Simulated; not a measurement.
# ClH2InSe (SMILES [Cl][InH][SeH]): CCSD/CRENBL (core potential)

Aim: the energy change on altering one bond length of ClH2InSe at CCSD/CRENBL (core potential), from 2 runs. 

The calculation is run with an electronic-structure code.

### Step 1. Starting point

ClH2InSe has 5 atoms, charge 0, and is taken as a singlet. SMILES: `[Cl][InH][SeH]`. The shape is that of a PBE0-D4/def2-TZVP optimisation.

Bond lengths: Cl1–In2 2.330 Å, In2–Se3 2.485 Å, In2–H4 1.702 Å, Se3–H5 1.470 Å. Angles: Cl1–In2–Se3 110.9°, Cl1–In2–H4 119.0°, Se3–In2–H4 130.0°, In2–Se3–H5 91.8°.

### Step 2. Energy and gradient at CCSD/CRENBL (core potential)

job.yaml reads:

```yaml
crystal:
  periodic: [false, false, false]
  atoms:
    - symbol: Cl
      position_ang: [-2.590600, -0.073500, 0.769400]
    - symbol: In
      position_ang: [-0.521400, -0.190700, -0.295000]
    - symbol: Se
      position_ang: [1.294600, 0.602300, 1.204200]
    - symbol: H
      position_ang: [-0.446900, -0.769600, -1.893800]
    - symbol: H
      position_ang: [2.314200, 0.357900, 0.173600]
basis:
  gaussian: {orbitals: CRENBL.json}
output: {forces: true, orbitals: {seedname: orbitals}}
accuracy: high
correlation: {method: ccsd, electrons: all}
hamiltonian: {pseudopotentials: {relativity: none}}
magnetization: {spin_polarized: false, initial_magnetization: 0}
```

The basis set CRENBL is read from a file made from the Basis Set Exchange's data (not shown).

Command:

```bash
$ dft run job.yaml --threads 1 --pin off --max-ram 2610MiB --events-out events.jsonl --progress --plain --runs-dir runs
```

What it wrote, shortened:

```text
Warning: RAYON_NUM_THREADS=1 ignored (pool sized by the plan → 1); use --threads N
Functional definition: HF
  name "HF"
[...]
1675 factors; integrals over basis functions are off by at most 1.4e-8 eV
[...]
mean field -5551.47478994 eV, -204.0129356055 hartree, gradient 2.4e-8 eV, S^2 0.000000; 0 other end points of the search recorded, 0 dependent functions left out
reference -5551.47478994 eV, -204.0129356055 hartree; 19, 19 occupied and 69, 69 virtual orbitals, 1675 factors
second order -15.48068081 eV of doubles, -0.00000000 eV of singles
cycle   1  -15.47384444 eV  change    6.8e-3 eV  update   9.1e-2
[...]
cycle  20  -15.88472467 eV  change    3.6e-9 eV  update   4.0e-9
[...]
Total energy: -5567.35951461 eV, -204.5966884701 hartree
Atom 0 at    -2.590600    -0.073500     0.769400 Å, force    -0.953108     0.037631     0.445633 eV/Å
Atom 1 at    -0.521400    -0.190700    -0.295000 Å, force     0.698414     0.078261    -0.038839 eV/Å
Atom 2 at     1.294600     0.602300     1.204200 Å, force    -0.048861     0.097747     0.282960 eV/Å
Atom 3 at    -0.446900    -0.769600    -1.893800 Å, force     0.034235    -0.175159    -0.488153 eV/Å
Atom 4 at     2.314200     0.357900     0.173600 Å, force     0.269320    -0.038480    -0.201600 eV/Å
Dipole moment:     0.502871    -0.107526    -0.473397 e Å
```

It took 2.1 min on 1 thread of Arm Neoverse V1, shared host; peak memory 0.85 GiB.

### Step 3. The distorted shape at the same level

Changes to job.yaml since step 2:

```diff
@@ -4,5 +4,5 @@
     - symbol: Cl
-      position_ang: [-2.590600, -0.073500, 0.769400]
+      position_ang: [-5.314573, -1.262988, -1.479377]
     - symbol: In
-      position_ang: [-0.521400, -0.190700, -0.295000]
+      position_ang: [-3.245373, -1.380188, -2.543777]
     - symbol: Se
@@ -10,3 +10,3 @@
     - symbol: H
-      position_ang: [-0.446900, -0.769600, -1.893800]
+      position_ang: [-3.170873, -1.959088, -4.142577]
     - symbol: H
```

The basis set CRENBL is read from a file made from the Basis Set Exchange's data (not shown).

Command:

```bash
$ dft run job.yaml --threads 1 --pin off --max-ram 2610MiB --events-out events.jsonl --progress --plain --runs-dir runs
```

What it wrote:

```text
Warning: RAYON_NUM_THREADS=1 ignored (pool sized by the plan → 1); use --threads N
[... 74 lines left out ...]
WARN: these amplitudes may be one of several solutions (largest doubles amplitude 0.88, level shift 6.49 eV)
[... 1 line left out ...]
Total energy: -5564.09453578 eV, -204.4767027111 hartree
[... 5 lines left out ...]
Dipole moment:     0.677587    -0.041945    -0.358155 e Å
```

It took 4.9 min on 1 thread of Arm Neoverse V1, shared host; peak memory 0.82 GiB.

### Step 4. Outcome

At CCSD/CRENBL (core potential):

| quantity | value |
| --- | --- |
| first shape: total energy | -204.59669 Eh |
| first shape: dipole moment (correlated density) | 3.36 D |
| first shape: HOMO energy (Hartree–Fock orbitals) | -10.09 eV |
| first shape: LUMO energy (Hartree–Fock orbitals) | 0.72 eV |
| first shape: HOMO–LUMO gap (Hartree–Fock orbitals) | 10.81 eV |
| first shape: correlation energy | -583.8 mEh |
| first shape: T1 diagnostic | 0.013 |
| first shape: largest force on an atom | 1.053 eV/Å |
| distorted shape: total energy | -204.47670 Eh |
| distorted shape: dipole moment (correlated density) | 3.69 D |
| distorted shape: HOMO energy (Hartree–Fock orbitals) | -6.36 eV |
| distorted shape: LUMO energy (Hartree–Fock orbitals) | -3.56 eV |
| distorted shape: HOMO–LUMO gap (Hartree–Fock orbitals) | 2.80 eV |
| distorted shape: correlation energy | -662.0 mEh |
| distorted shape: T1 diagnostic | 0.054 |
| distorted shape: largest force on an atom | 1.457 eV/Å |
| energy change with the In2–Se3 bond stretched from 2.485 to 6.212 Å | 3.265 eV |

What this shows: One bond (distorted shape) is far stretched, which a spin-restricted single reference describes badly; a broken-symmetry solution may lie lower. With the In2–Se3 bond stretched from 2.485 to 6.212 Å the energy rises by 3.26 eV (75 kcal/mol). The first shape isn't relaxed at this level, so the change isn't measured from a minimum. A restricted reference can't describe the breaking bond well at this length. The largest force (first shape) is 1.05 eV/Å: the shape isn't a stationary point for this species at this level. Mulliken charges (first shape) run from -0.32 on Cl1 to +0.45 on In2. The T1 diagnostic (distorted shape) of 0.054 is above the customary mark of 0.02, so a single reference may not serve. The restricted solution (distorted shape) is unstable to spin breaking: an unrestricted one lies lower.
